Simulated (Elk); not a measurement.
# CsLiCr2Te2S3 (P3m1) in Elk: a series of runs

The runs below take CsLiCr2Te2S3 through bands dos, density of states, with LDA, PBE+U.

Program: Elk 11.2.3 (patched build). These are calculated values, not measurements. Logs are shortened: lines on timing, memory, paths and dates and some standing lists are left out, and cuts for length are marked.

### 1 The crystal as given

The structure is trigonal, space group P3m1 (No. 156). The conventional cell has a = 3.604 Å, b = 3.604 Å, c = 19.067 Å, α = 90.00°, β = 90.00°, γ = 120.00°. Cs (site symmetry 3m) has 3 S at 3.38 Å and 6 Cs at 3.60 Å and 3 Te at 3.77 Å as nearest neighbours. Around Li (site symmetry 3m) lie 6 S at 2.63 to 2.66 Å. Cr (site symmetry 3m) has 3 S at 2.40 Å and 3 Te at 2.74 Å as nearest neighbours. Around Cr (site symmetry 3m) lie 6 S at 2.43 to 2.45 Å. Around Te (site symmetry 3m) lie 6 Te at 3.60 Å and 3 Cs at 3.77 Å. Te (site symmetry 3m) has 3 Cr at 2.74 Å as nearest neighbours. Around S (site symmetry 3m) lie 3 Cr at 2.45 Å and 3 Li at 2.63 Å. Around S (site symmetry 3m) lie 3 Cr at 2.40 Å and 3 Li at 2.66 Å.

The cell was built by a generator and needn't be a form met in nature.

### 2 Bands dos, LDA, collinear spin, ferromagnetic start

elk.in

```
tasks
  0
  21
  10

xctype
  3

rgkmax
  7.0

gmaxvr
  18.0

lmaxapw
  10

lmaxo
  10

nrmtscf
  1.5

nempty
  12

epspot
  1e-06

epsengy
  1e-05

maxscl
  120

stype
  3

swidth
  0.001837466

spinpol
  .true.

reducebf
  0.5

wplot
  200 100 1
  -0.6 0.5

plot1d
  8 80
  0.0 0.0 0.0
  0.5 0.0 0.0
  0.3333333333 0.3333333333 0.0
  0.0 0.0 0.0
  0.0 0.0 0.5
  0.5 0.0 0.5
  0.3333333333 0.3333333333 0.5
  0.0 0.0 0.5

sppath
  './'

avec
  6.80977926818 0.00000000000 0.00000000000
  -3.40488963409 5.89743839247 0.00000000000
  0.00000000000 0.00000000000 36.03048205244

atoms
  5
  'Cs.in'
  1
  0.0000000000 0.0000000000 0.3739900000   0.000 0.000 0.000
  'Li.in'
  1
  0.6666700000 0.3333300000 0.0160700000   0.000 0.000 0.000
  'Cr.in'
  2
  0.0000000000 0.0000000000 0.8663700000   0.000 0.000 3.000
  0.3333300000 0.6666700000 0.1683300000   0.000 0.000 3.000
  'Te.in'
  2
  0.3333300000 0.6666700000 0.5389100000   0.000 0.000 0.000
  0.6666700000 0.3333300000 0.7727600000   0.000 0.000 0.000
  'S.in'
  3
  0.0000000000 0.0000000000 0.1003000000   0.000 0.000 0.000
  0.3333300000 0.6666700000 0.9292000000   0.000 0.000 0.000
  0.6666700000 0.3333300000 0.2340800000   0.000 0.000 0.000

ngridk
  5 5 1
```

Cs.in

```
 'Cs'                                       : spsymb
 'caesium'                                  : spname
  -55.0000                                  : spzn
   242271.8146                              : spmass
  0.269680E-06    2.5800    71.5422    700    : rminsp, rmt, rmaxsp, nrmt
  18                                        : nstsp
   1   0   1   2.00000  T                   : nsp, lsp, ksp, occsp, spcore
   2   0   1   2.00000  T
   2   1   1   2.00000  T
   2   1   2   4.00000  T
   3   0   1   2.00000  T
   3   1   1   2.00000  T
   3   1   2   4.00000  T
   3   2   2   4.00000  T
   3   2   3   6.00000  T
   4   0   1   2.00000  T
   4   1   1   2.00000  T
   4   1   2   4.00000  T
   4   2   2   4.00000  F
   4   2   3   6.00000  F
   5   0   1   2.00000  F
   5   1   1   2.00000  F
   5   1   2   4.00000  F
   6   0   1   1.00000  F
   1                                        : apword
    0.1500   0  F                           : apwe0, apwdm, apwve
   0                                        : nlx
  7    : nlorb
   0   2                                    : lorbl, lorbord
    0.1500   0  F                           : lorbe0, lorbdm, lorbve
    0.1500   1  F
   1   2                                    : lorbl, lorbord
    0.1500   0  F                           : lorbe0, lorbdm, lorbve
    0.1500   1  F
   2   2                                    : lorbl, lorbord
    0.1500   0  F                           : lorbe0, lorbdm, lorbve
    0.1500   1  F
   2   2                                    : lorbl, lorbord
    0.1500   0  F                           : lorbe0, lorbdm, lorbve
   -2.6912   0  T
   0   2                                    : lorbl, lorbord
    0.1500   0  F                           : lorbe0, lorbdm, lorbve
   -0.9872   0  T
   1   2                                    : lorbl, lorbord
    0.1500   0  F                           : lorbe0, lorbdm, lorbve
   -0.4810   0  T
   3   2
    0.5000   0  F
    0.5000   1  F
```

Li.in

```
 'Li'                                       : spsymb
 'lithium'                                  : spname
  -3.00000                                  : spzn
   12652.66898                              : spmass
  0.115470E-05    1.6600    55.0825    300    : rminsp, rmt, rmaxsp, nrmt
   2                                        : nstsp
   1   0   1   2.00000  F                   : nsp, lsp, ksp, occsp, spcore
   2   0   1   1.00000  F
   1                                        : apword
    0.1500   0  F                           : apwe0, apwdm, apwve
   0                                        : nlx
   3                                        : nlorb
   0   2                                    : lorbl, lorbord
    0.1500   0  F                           : lorbe0, lorbdm, lorbve
    0.1500   1  F
   1   2                                    : lorbl, lorbord
    0.1500   0  F                           : lorbe0, lorbdm, lorbve
    0.1500   1  F
   0   2                                    : lorbl, lorbord
    0.1500   0  F                           : lorbe0, lorbdm, lorbve
   -1.8784   0  T
```

Cr.in

```
 'Cr'                                       : spsymb
 'chromium'                                 : spname
  -24.0000                                  : spzn
   94783.09202                              : spmass
  0.408248E-06    2.2100    49.5382    500    : rminsp, rmt, rmaxsp, nrmt
  10                                        : nstsp
   1   0   1   2.00000  T                   : nsp, lsp, ksp, occsp, spcore
   2   0   1   2.00000  T
   2   1   1   2.00000  T
   2   1   2   4.00000  T
   3   0   1   2.00000  F
   3   1   1   2.00000  F
   3   1   2   4.00000  F
   3   2   2   3.00000  F
   3   2   3   2.00000  F
   4   0   1   1.00000  F
   1                                        : apword
    0.1500   0  F                           : apwe0, apwdm, apwve
   0                                        : nlx
   6                                        : nlorb
   0   2                                    : lorbl, lorbord
    0.1500   0  F                           : lorbe0, lorbdm, lorbve
    0.1500   1  F
   1   2                                    : lorbl, lorbord
    0.1500   0  F                           : lorbe0, lorbdm, lorbve
    0.1500   1  F
   2   2                                    : lorbl, lorbord
    0.1500   0  F                           : lorbe0, lorbdm, lorbve
    0.1500   1  F
   0   2                                    : lorbl, lorbord
    0.1500   0  F                           : lorbe0, lorbdm, lorbve
   -2.7020   0  T
   1   2                                    : lorbl, lorbord
    0.1500   0  F                           : lorbe0, lorbdm, lorbve
   -1.6530   0  T
   2   2                                    : lorbl, lorbord
    0.1500   0  F                           : lorbe0, lorbdm, lorbve
   -0.1134   0  T
```

Te.in

```
 'Te'                                       : spsymb
 'tellurium'                                : spname
  -52.0000                                  : spzn
   232600.5708                              : spmass
  0.277350E-06    2.4000    40.9670    600    : rminsp, rmt, rmaxsp, nrmt
  17                                        : nstsp
   1   0   1   2.00000  T                   : nsp, lsp, ksp, occsp, spcore
   2   0   1   2.00000  T
   2   1   1   2.00000  T
   2   1   2   4.00000  T
   3   0   1   2.00000  T
   3   1   1   2.00000  T
   3   1   2   4.00000  T
   3   2   2   4.00000  T
   3   2   3   6.00000  T
   4   0   1   2.00000  T
   4   1   1   2.00000  T
   4   1   2   4.00000  T
   4   2   2   4.00000  F
   4   2   3   6.00000  F
   5   0   1   2.00000  F
   5   1   1   2.00000  F
   5   1   2   2.00000  F
   1                                        : apword
    0.1500   0  F                           : apwe0, apwdm, apwve
   0                                        : nlx
   5                                        : nlorb
   0   2                                    : lorbl, lorbord
    0.1500   0  F                           : lorbe0, lorbdm, lorbve
    0.1500   1  F
   1   2                                    : lorbl, lorbord
    0.1500   0  F                           : lorbe0, lorbdm, lorbve
    0.1500   1  F
   2   2                                    : lorbl, lorbord
    0.1500   0  F                           : lorbe0, lorbdm, lorbve
    0.1500   1  F
   2   2                                    : lorbl, lorbord
    0.1500   0  F                           : lorbe0, lorbdm, lorbve
   -1.5022   0  T
   0   2                                    : lorbl, lorbord
    0.1500   0  F                           : lorbe0, lorbdm, lorbve
   -0.5594   0  T
```

S.in

```
 'S'                                        : spsymb
 'sulphur'                                  : spname
  -16.0000                                  : spzn
   58450.91931                              : spmass
  0.500000E-06    2.0300    35.5775    400    : rminsp, rmt, rmaxsp, nrmt
   7                                        : nstsp
   1   0   1   2.00000  T                   : nsp, lsp, ksp, occsp, spcore
   2   0   1   2.00000  T
   2   1   1   2.00000  T
   2   1   2   4.00000  T
   3   0   1   2.00000  F
   3   1   1   2.00000  F
   3   1   2   2.00000  F
   1                                        : apword
    0.1500   0  F                           : apwe0, apwdm, apwve
   0                                        : nlx
  4    : nlorb
   0   2                                    : lorbl, lorbord
    0.1500   0  F                           : lorbe0, lorbdm, lorbve
    0.1500   1  F
   1   2                                    : lorbl, lorbord
    0.1500   0  F                           : lorbe0, lorbdm, lorbve
    0.1500   1  F
   0   2                                    : lorbl, lorbord
    0.1500   0  F                           : lorbe0, lorbdm, lorbve
   -0.6346   0  T
   2   2
    0.3000   0  F
    0.3000   1  F
```

Potentials or basis: APW+lo.

The run is started by

```sh
$ OMP_NUM_THREADS=8 elk
```

INFO.OUT:

```text
┌─────────────────────────┐
│ Elk code version 11.2.3 │
└─────────────────────────┘

All units are atomic (Hartree, Bohr, etc.)

┌─────────────────────────────────────────────────┐
│ Ground-state run starting from atomic densities │
└─────────────────────────────────────────────────┘

Lattice vectors :
   6.809779268       0.000000000       0.000000000
  -3.404889634       5.897438392       0.000000000
   0.000000000       0.000000000       36.03048205

Reciprocal lattice vectors :
  0.9226709207      0.5327046159      -0.000000000
   0.000000000       1.065409232       0.000000000
   0.000000000      -0.000000000      0.1743852691

Unit cell volume      :    1446.993300
Brillouin zone volume :   0.1714245763

Muffin-tin inner radius fraction :   0.1000000000E-01

Nuclei treated as point charges

Species : 1 (Cs)
 parameters loaded from : Cs.in
 name : caesium
 nuclear charge    :   -55.00000000
 electronic charge :    55.00000000
 atomic mass :    242271.8146
 muffin-tin radius :    2.580000000
 number of radial points in muffin-tin :   1049
 inner part over the whole radius :   0.9978915988E-02
 number on inner part of muffin-tin    :    756
 approximate nuclear radius :   0.9115647269E-04
 number of mesh points to nuclear radius :    397
 atomic positions (lattice), magnetic fields (Cartesian) :
  1 :   0.00000000  0.00000000  0.00000000    0.00000000  0.00000000  0.00000000

Species : 2 (Li)
 parameters loaded from : Li.in
 name : lithium
 nuclear charge    :   -3.000000000
 electronic charge :    3.000000000
 atomic mass :    12652.66898
 muffin-tin radius :    1.660000000
 number of radial points in muffin-tin :    449
 inner part over the whole radius :   0.9827289209E-02
 number on inner part of muffin-tin    :    307
 approximate nuclear radius :   0.4000070961E-04
 number of mesh points to nuclear radius :    122
 atomic positions (lattice), magnetic fields (Cartesian) :
  1 :   0.66667000  0.33333000  0.64208000    0.00000000  0.00000000  0.00000000

Species : 3 (Cr)
[... 203 lines left out ...]
 Coulomb                     :     -49929.995221731
 Coulomb potential           :     -39979.425599869
 nuclear-nuclear             :     -2077.8641576616
 electron-nuclear            :     -55761.232566483
 Madelung                    :     -29940.282421797
 xc potential                :     -917.49212250776
 xc effective B-field        :    -0.18260888515383
 external B-field            :      0.0000000000000
 exchange                    :     -671.64653873601
 correlation                 :     -23.185779619369
 electron entropic           :    -0.30495131152501E-02
[... 40 lines left out ...]
  species : 2 (Li)
   atom 1                    :  -0.1082155899E-02
  species : 3 (Cr)
   atom 1                    :   -2.159112160
   atom 2                    :   -2.077976029
  species : 4 (Te)
   atom 1                    :   0.7085751655E-03
   atom 2                    :   0.8234764968E-01
  species : 5 (S)
   atom 1                    :  -0.6009429948E-02
   atom 2                    :  -0.2330593035E-01
   atom 3                    :   0.6724604028E-02
 total in muffin-tins        :   -4.175629438
 total moment                :   -4.929735128

RMS change in Kohn-Sham potential (target) :   0.2476624769     (  0.1000000000E-05)
Absolute change in total energy (target)   :    1.481397450     (  0.1000000000E-04)

[... 75 loops left out; their totals and residuals stand in TOTENERGY.OUT and RMSDVS.OUT ...]

┌──────────────────┐
│ Loop number : 78 │
└──────────────────┘

Energies :
 Fermi                       :     0.19620182511007
 sum of occupied eigenvalues :     -14921.564378424
 electron kinetic            :      25972.665576200
 core electron kinetic       :      25146.505857057
 Coulomb                     :     -49942.670826148
 Coulomb potential           :     -39971.541552576
 nuclear-nuclear             :     -2077.8641576616
 electron-nuclear            :     -55794.840481514
 Madelung                    :     -29956.900049860
 xc potential                :     -922.40580047527
 xc effective B-field        :    -0.28260281591399
 external B-field            :      0.0000000000000
 exchange                    :     -672.91923591894
 correlation                 :     -23.218190535615
 electron entropic           :    -0.13085475990474E-02
[... 40 lines left out ...]
  species : 2 (Li)
   atom 1                    :   0.1512418141E-02
  species : 3 (Cr)
   atom 1                    :   -2.591998189
   atom 2                    :   -2.785421175
  species : 4 (Te)
   atom 1                    :   0.1018219738
   atom 2                    :   0.1498505646
  species : 5 (S)
   atom 1                    :   0.4113496612E-01
   atom 2                    :   0.5206612970E-01
   atom 3                    :   0.5597887369E-01
 total in muffin-tins        :   -4.974201775
 total moment                :   -5.382789809

RMS change in Kohn-Sham potential (target) :   0.2434006808E-06 (  0.1000000000E-05)
Absolute change in total energy (target)   :   0.5242149200E-05 (  0.1000000000E-04)

Convergence targets achieved

┌──────────────────┐
│ Loop number : 79 │
└──────────────────┘

Energies :
 Fermi                       :     0.19620171085431
 sum of occupied eigenvalues :     -14921.564376888
 electron kinetic            :      25972.665578819
 core electron kinetic       :      25146.505855430
 Coulomb                     :     -49942.670830932
 Coulomb potential           :     -39971.541534069
 nuclear-nuclear             :     -2077.8641576616
 electron-nuclear            :     -55794.840509621
 Madelung                    :     -29956.900063897
 xc potential                :     -922.40581897021
 xc effective B-field        :    -0.28260324294729
 external B-field            :      0.0000000000000
 exchange                    :     -672.91923668484
 correlation                 :     -23.218190526059
 electron entropic           :    -0.13086024253933E-02
[... 40 lines left out ...]
  species : 2 (Li)
   atom 1                    :   0.1512424893E-02
  species : 3 (Cr)
   atom 1                    :   -2.592001684
   atom 2                    :   -2.785424045
  species : 4 (Te)
   atom 1                    :   0.1018065603
   atom 2                    :   0.1498517027
  species : 5 (S)
   atom 1                    :   0.4113622486E-01
   atom 2                    :   0.5206698968E-01
   atom 3                    :   0.5598015997E-01
 total in muffin-tins        :   -4.974219050
 total moment                :   -5.382821236

┌──────────────────────────────┐
│ Self-consistent loop stopped │
└──────────────────────────────┘

Warning : core states of species 4 leak from the muffin-tin :   0.1241914853E-02

Warning : core states of species 5 leak from the muffin-tin :   0.2205831594E-03

Wrote STATE.OUT
```

Wall time 63 min (8 threads of Arm Neoverse V1, shared host); peak memory 4.5 GiB.

What came out:

| Item | Value |
| --- | --- |
| Free energy | -671199.9713 eV |
| Band gap along the path | none (metal or under the smearing width) |
| Net moment | -5.38 μB per cell |
| Site moments | Cs +0.00; Li +0.00; Cr -2.59, -2.79; Te +0.10, +0.15; S +0.04, +0.05, +0.06 μB |
| Density of states at the Fermi level | 4.53 states/eV per cell |

Levels at the corners of the path, in eV from the Fermi level:
Spin up:
| point | band 43 | band 44 | band 45 | band 46 | band 47 | band 48 | band 49 | band 50 | band 51 | band 52 |
| --- | --- | --- | --- | --- | --- | --- | --- | --- | --- | --- |
| Γ | -0.94 | -0.94 | 0.69 | 0.69 | 0.85 | 0.85 | 0.90 | 0.90 | 1.15 | 1.42 |
| M | -2.56 | -2.47 | -1.87 | -0.90 | -0.68 | 0.33 | 0.53 | 0.77 | 1.17 | 1.58 |
| K | -2.56 | -2.52 | -2.36 | -2.28 | -1.84 | -0.43 | 1.12 | 1.23 | 1.48 | 1.60 |
| Γ | -0.94 | -0.94 | 0.69 | 0.69 | 0.85 | 0.85 | 0.90 | 0.90 | 1.15 | 1.42 |
| A | -0.94 | -0.94 | 0.68 | 0.68 | 0.84 | 0.84 | 0.90 | 0.90 | 1.18 | 1.42 |
| L | -2.56 | -2.47 | -1.87 | -0.90 | -0.66 | 0.31 | 0.54 | 0.77 | 1.16 | 1.59 |
| H | -2.55 | -2.51 | -2.35 | -2.28 | -1.84 | -0.44 | 1.12 | 1.23 | 1.48 | 1.60 |
| A | -0.94 | -0.94 | 0.68 | 0.68 | 0.84 | 0.84 | 0.90 | 0.90 | 1.18 | 1.42 |
Spin down:
| point | band 49 | band 50 | band 51 | band 52 | band 53 | band 54 | band 55 | band 56 | band 57 | band 58 |
| --- | --- | --- | --- | --- | --- | --- | --- | --- | --- | --- |
| Γ | -0.78 | -0.39 | 0.37 | 0.37 | 1.34 | 1.74 | 1.74 | 2.47 | 2.47 | 2.62 |
| M | -1.05 | -0.90 | -0.79 | -0.68 | -0.60 | 0.90 | 0.96 | 1.27 | 1.49 | 1.65 |
| K | -1.03 | -0.71 | -0.71 | -0.66 | -0.48 | -0.36 | 0.64 | 0.83 | 1.07 | 1.53 |
| Γ | -0.78 | -0.39 | 0.37 | 0.37 | 1.34 | 1.74 | 1.74 | 2.47 | 2.47 | 2.62 |
| A | -0.77 | -0.40 | 0.37 | 0.37 | 1.35 | 1.74 | 1.74 | 2.47 | 2.47 | 2.62 |
| L | -1.05 | -0.90 | -0.79 | -0.68 | -0.60 | 0.90 | 0.96 | 1.26 | 1.49 | 1.67 |
| H | -1.03 | -0.71 | -0.71 | -0.66 | -0.50 | -0.34 | 0.64 | 0.83 | 1.07 | 1.52 |
| A | -0.77 | -0.40 | 0.37 | 0.37 | 1.35 | 1.74 | 1.74 | 2.47 | 2.47 | 2.62 |

States per cell in windows of 1 eV (zero at the Fermi level; states under -8 eV left out):
| from (eV) | up | down | Cr4_d_down | Cr3_d_down | Cr4_d_up | Cr3_d_up | S8_p_up | S8_p_down |
| --- | --- | --- | --- | --- | --- | --- | --- | --- |
| -8.0 | 0.00 | 0.00 | 0.00 | 0.00 | 0.00 | 0.00 | 0.00 | 0.00 |
| -7.0 | 0.00 | 0.00 | 0.00 | 0.00 | 0.00 | 0.00 | 0.00 | 0.00 |
| -6.0 | 0.78 | 1.48 | 0.07 | 0.06 | 0.01 | 0.02 | 0.14 | 0.22 |
| -5.0 | 2.80 | 2.91 | 0.21 | 0.16 | 0.07 | 0.06 | 0.33 | 0.34 |
| -4.0 | 3.33 | 3.75 | 0.54 | 0.40 | 0.19 | 0.17 | 0.51 | 0.40 |
| -3.0 | 3.08 | 2.83 | 0.23 | 0.35 | 0.20 | 0.11 | 0.19 | 0.08 |
| -2.0 | 2.67 | 4.06 | 0.94 | 1.00 | 0.04 | 0.19 | 0.11 | 0.11 |
| -1.0 | 1.63 | 4.83 | 1.27 | 1.26 | 0.04 | 0.14 | 0.03 | 0.13 |
| 0.0 | 1.63 | 1.83 | 0.27 | 0.39 | 0.38 | 0.47 | 0.02 | 0.08 |
| 1.0 | 5.48 | 3.10 | 0.79 | 0.55 | 1.80 | 1.73 | 0.05 | 0.08 |
| 2.0 | 4.40 | 1.20 | 0.02 | 0.14 | 1.27 | 1.08 | 0.09 | 0.03 |
| 3.0 | 1.00 | 0.88 | 0.01 | 0.00 | 0.06 | 0.08 | 0.01 | 0.00 |
| 4.0 | 1.80 | 2.17 | 0.02 | 0.02 | 0.05 | 0.03 | 0.01 | 0.01 |
| 5.0 | 2.98 | 3.21 | 0.03 | 0.04 | 0.05 | 0.05 | 0.03 | 0.03 |
| 6.0 | 2.85 | 3.06 | 0.05 | 0.06 | 0.06 | 0.08 | 0.06 | 0.08 |
| 7.0 | 4.18 | 4.14 | 0.07 | 0.06 | 0.12 | 0.12 | 0.09 | 0.09 |

Caveat: the k mesh is coarse (spacing up to 0.40 Å⁻¹), so the values aren't converged; no other magnetic states were tried; the moments came out against the seed fields; their overall sign has no meaning; the basis is light, so values aren't converged; spin-orbit coupling is left out, which moves the levels of the heavy elements; only a ferromagnetic start was run, and an antiferromagnetic order may lie lower in energy; some core charge leaks from the spheres.

(Continued in part 2 of 2.)
